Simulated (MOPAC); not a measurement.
# PM6-D3 run of SnH2IF (SMILES [F][SnH2][I])

What is the adiabatic ionisation energy of SnH2IF at PM6-D3? 

The results are computed with MOPAC 23.2.5.

1 further run of the same task is left out (set aside as unsound or not needed).

### 1 The molecule

SnH2IF has 5 atoms, charge 0, and is taken as a singlet. As SMILES, `[F][SnH2][I]`. All atoms were displaced at random from a relaxed shape. The run starts from this shape.

Bond lengths: F1–Sn2 1.908 Å, Sn2–I3 2.654 Å, Sn2–H4 1.701 Å, Sn2–H5 1.711 Å. Angles: F1–Sn2–I3 105.8°, F1–Sn2–H4 106.1°, F1–Sn2–H5 105.5°, I3–Sn2–H4 110.4°, I3–Sn2–H5 110.7°, H4–Sn2–H5 117.4°.

### 2 A geometry optimisation at PM6-D3

File run.mop:

```
PM6-D3 EF GNORM=0.01 MULLIK CYCLES=300 DISP BONDS AUX(PRECISION=9) THREADS=1
FH2ISn, PM6-D3

F     -0.956252 1     0.032756 1     1.591728 1
Sn    -0.106848 1     0.127010 1    -0.113736 1
I      1.897151 1    -1.610361 1    -0.021355 1
H     -1.272804 1    -0.370376 1    -1.248401 1
H      0.484999 1     1.727679 1    -0.243345 1
```

The run is started by

```
$ mopac run.mop
```

run.out:

```text
MOPAC v23.2.5
PM6-D3 CALCULATION RESULTS
[...]
 *  GNORM      - EXIT WHEN GRADIENT NORM DROPS BELOW 0.010
[...]
           Empirical Formula: H2 F Sn I  =     5 atoms
      MOLECULAR POINT GROUP   :   Cs
[...]
 CYCLE:     1 TIME:   0.008 TIME LEFT:  2.00D  GRAD.:    81.100 HEAT: -53.84559
[...]
 CYCLE:    37 TIME:   0.004 TIME LEFT:  2.00D  GRAD.:     0.016 HEAT: -56.66450
[...]
     SCF FIELD WAS ACHIEVED
[...]
                              SUM =        -56.66450 KCAL/MOL = FINAL HEAT OF FORMATION
          TOTAL ENERGY            =       -822.12586 EV
          ELECTRONIC ENERGY       =      -1468.31721 EV
          CORE-CORE REPULSION     =        646.19136 EV
          COSMO AREA              =        125.08 SQUARE ANGSTROMS
          COSMO VOLUME            =        117.46 CUBIC ANGSTROMS
          GRADIENT NORM           =          0.01624          =       0.00726 PER ATOM
          IONIZATION POTENTIAL    =          9.845119 EV
          HOMO LUMO ENERGIES (EV) =         -9.845 -1.300
          NO. OF FILLED LEVELS    =         10
          MOLECULAR WEIGHT        =        266.6087         POINT GROUP:  Cs
[...]
                             CARTESIAN COORDINATES
   1    F       -0.972539950     0.018468916     1.646133734
   2   Sn       -0.115715076     0.153197994    -0.150202987
   3    I        1.915027939    -1.628292035    -0.014379497
   4    H       -1.308438051    -0.393574225    -1.213098221
   5    H        0.486975472     1.729924733    -0.197398189
           Empirical Formula: H2 F Sn I  =     5 atoms
      MOLECULAR POINT GROUP   :   Cs
[...]
              NET ATOMIC CHARGES AND DIPOLE CONTRIBUTIONS
  ATOM NO.   TYPE          CHARGE      No. of ELECS.   s-Pop       p-Pop       d-Pop
    1          F          -0.514124        7.5141     1.97933     5.53479
    2         Sn           0.880370        3.1196     1.25196     1.86767
    3          I          -0.327459        7.3275     1.97888     5.34661     0.00197
    4          H          -0.019393        1.0194     1.01939
    5          H          -0.019394        1.0194     1.01939
 DIPOLE           X         Y         Z       TOTAL
 POINT-CHG.    -1.023     3.039    -4.546     5.563
 HYBRID         0.311    -0.640     0.787     1.061
 SUM           -0.712     2.399    -3.759     4.516
[...]
 * JOB ENDED NORMALLY *
[...]
```

It took 0.14 s on 1 thread of AMD EPYC 7R13 (Zen 3), shared host.

The path in brief:

| step | energy from the first frame kept (eV) | largest force (eV/Å) |
| --- | --- | --- |
| 0 | 0.0000 | 2.6216 |
| 2 | -0.1170 | 0.1583 |
| 4 | -0.1203 | 0.1426 |
| 6 | -0.1218 | 0.0395 |
| 8 | -0.1221 | 0.0189 |
| 10 | -0.1222 | 0.0194 |
| 12 | -0.1222 | 0.0076 |
| 14 | -0.1222 | 0.0060 |
| 16 | -0.1222 | 0.0034 |
| 18 | -0.1222 | 0.0020 |
| 20 | -0.1222 | 0.0005 |
| 22 | -0.1222 | 0.0006 |
| 24 | -0.1222 | 0.0006 |
| 26 | -0.1222 | 0.0005 |
| 28 | -0.1222 | 0.0005 |
| 30 | -0.1222 | 0.0005 |
| 32 | -0.1222 | 0.0005 |
| 34 | -0.1222 | 0.0005 |
| 36 | -0.1222 | 0.0005 |

After the run. Bond lengths: F1–Sn2 1.995 Å, Sn2–I3 2.705 Å, Sn2–H4 1.689 Å, Sn2–H5 1.689 Å. Angles: F1–Sn2–I3 103.5°, F1–Sn2–H4 104.0°, F1–Sn2–H5 104.0°, I3–Sn2–H4 110.4°, I3–Sn2–H5 110.4°, H4–Sn2–H5 122.5°.

### 3 The doublet cation: a geometry optimisation at PM6-D3

File mol.mop:

```
PM6-D3 DOUBLET CYCLES=300 GNORM=0.05 DISP CHARGE=1 UHF AUX(PRECISION=6) T=10M THREADS=1
FH2ISn charge 1

F -0.972540 1 0.018469 1 1.646134 1
Sn -0.115715 1 0.153198 1 -0.150203 1
I 1.915028 1 -1.628292 1 -0.014379 1
H -1.308438 1 -0.393574 1 -1.213098 1
H 0.486975 1 1.729925 1 -0.197398 1
```

The run is started by

```
$ mopac mol.mop
```

mol.out:

```text
MOPAC v23.2.5
PM6-D3 CALCULATION RESULTS
[...]
 *  GNORM      - EXIT WHEN GRADIENT NORM DROPS BELOW 0.050
[...]
           Empirical Formula: H2 F Sn I  =     5 atoms
      MOLECULAR POINT GROUP   :   Cs
[...]
 CYCLE:     1 TIME:   0.008 TIME LEFT: 10.00M  GRAD.:    62.965 HEAT:  158.6081
[...]
 CYCLE:    24 TIME:   0.000 TIME LEFT: 10.00M  GRAD.:     0.043 HEAT:  151.4262
[...]
     SCF FIELD WAS ACHIEVED
[...]
                              SUM =        151.42624 KCAL/MOL = FINAL HEAT OF FORMATION
          TOTAL ENERGY            =       -813.09944 EV
          ELECTRONIC ENERGY       =      -1456.94350 EV
          CORE-CORE REPULSION     =        643.84406 EV
          COSMO AREA              =        127.39 SQUARE ANGSTROMS
          COSMO VOLUME            =        120.50 CUBIC ANGSTROMS
          GRADIENT NORM           =          0.04277          =       0.01913 PER ATOM
          IONIZATION POTENTIAL    =         15.280018 EV
          ALPHA SOMO LUMO (EV)    =        -16.138 -5.960
          BETA  SOMO LUMO (EV)    =        -15.280 -8.099
          NO. OF ALPHA ELECTRONS  =         10
          NO. OF BETA  ELECTRONS  =          9
          MOLECULAR WEIGHT        =        266.6087         POINT GROUP:  Cs
[...]
                             CARTESIAN COORDINATES
   1    F       -0.824295352    -0.107523946     1.648334761
   2   Sn       -0.239342468     0.275781789    -0.186752985
   3    I        1.955518056    -1.683993416     0.028556442
   4    H       -1.229603235    -0.526387721    -1.287614067
   5    H        0.651754170     1.704528479    -0.217583397
           Empirical Formula: H2 F Sn I  =     5 atoms
      MOLECULAR POINT GROUP   :   Cs
[...]
              NET ATOMIC CHARGES AND DIPOLE CONTRIBUTIONS
  ATOM NO.   TYPE          CHARGE      No. of ELECS.   s-Pop       p-Pop       d-Pop
    1          F          -0.451886        7.4519     1.97847     5.47342
    2         Sn           1.139031        2.8610     1.26343     1.59754
    3          I           0.269716        6.7303     1.98860     4.73967     0.00201
    4          H           0.021416        0.9786     0.97858
    5          H           0.021723        0.9783     0.97828
 DIPOLE           X         Y         Z       TOTAL
 POINT-CHG.    -0.712     2.960    -4.920     5.786
 HYBRID         0.299    -0.661     0.843     1.112
 SUM           -0.412     2.299    -4.077     4.699
[...]
                    (S**2)  =    0.755789
[...]
 * JOB ENDED NORMALLY *
[...]
```

Wall time 0.12 s (1 thread of AMD EPYC 7R13 (Zen 3), shared host).

The path in brief:

| step | energy from the first frame kept (eV) | largest force (eV/Å) |
| --- | --- | --- |
| 0 | 0.0000 | 2.3230 |
| 1 | -0.1317 | 1.4188 |
| 2 | -0.1764 | 2.1797 |
| 3 | -0.2612 | 0.3766 |
| 4 | -0.2690 | 0.3418 |
| 5 | -0.2804 | 0.3215 |
| 6 | -0.2985 | 0.3661 |
| 7 | -0.3070 | 0.1963 |
| 8 | -0.3094 | 0.0812 |
| 9 | -0.3102 | 0.0764 |
| 10 | -0.3106 | 0.0700 |
| 11 | -0.3110 | 0.0487 |
| 12 | -0.3112 | 0.0170 |
| 13 | -0.3112 | 0.0122 |
| 14 | -0.3113 | 0.0151 |
| 15 | -0.3113 | 0.0145 |
| 16 | -0.3113 | 0.0095 |
| 17 | -0.3113 | 0.0092 |
| 18 | -0.3113 | 0.0080 |
| 19 | -0.3114 | 0.0075 |
| 20 | -0.3114 | 0.0127 |
| 21 | -0.3114 | 0.0043 |
| 22 | -0.3114 | 0.0015 |
| 23 | -0.3114 | 0.0012 |

After the run. Bond lengths: F1–Sn2 1.964 Å, Sn2–I3 2.950 Å, Sn2–H4 1.684 Å, Sn2–H5 1.684 Å. Angles: F1–Sn2–I3 91.4°, F1–Sn2–H4 110.0°, F1–Sn2–H5 109.9°, I3–Sn2–H4 99.7°, I3–Sn2–H5 99.9°, H4–Sn2–H5 134.7°.

### 4 Summary of results

At PM6-D3:

```
                                                               quantity           value
                                 run 1, PM6-D3: total energy at the end    -30.21257 Eh
                                           run 1, PM6-D3: dipole moment          4.52 D
                                             run 1, PM6-D3: HOMO energy        -9.85 eV
                                             run 1, PM6-D3: LUMO energy        -1.30 eV
                                           run 1, PM6-D3: HOMO–LUMO gap         8.54 eV
                                       run 1, PM6-D3: dispersion energy    -2.53 kJ/mol
                                       run 1, PM6-D3: heat of formation  -56.7 kcal/mol
                                doublet cation: total energy at the end    -29.88085 Eh
                             doublet cation: HOMO energy (over α and β)       -15.28 eV
                             doublet cation: LUMO energy (over α and β)        -8.10 eV
                                      doublet cation: dispersion energy    -2.80 kJ/mol
                                      doublet cation: heat of formation  151.4 kcal/mol
                                                   doublet cation: ⟨S²⟩           0.756
adiabatic ionisation energy (to the doublet cation, no zero-point term)        9.024 eV
```

**Reading.** The adiabatic ionisation energy (to the doublet cation, no zero-point term) is 9.02 eV (871 kJ/mol). The optimisation (run 1, PM6-D3) took 36 steps and changed the energy by -0.122 eV. The optimisation (doublet cation) took 23 steps and changed the energy by -0.311 eV.
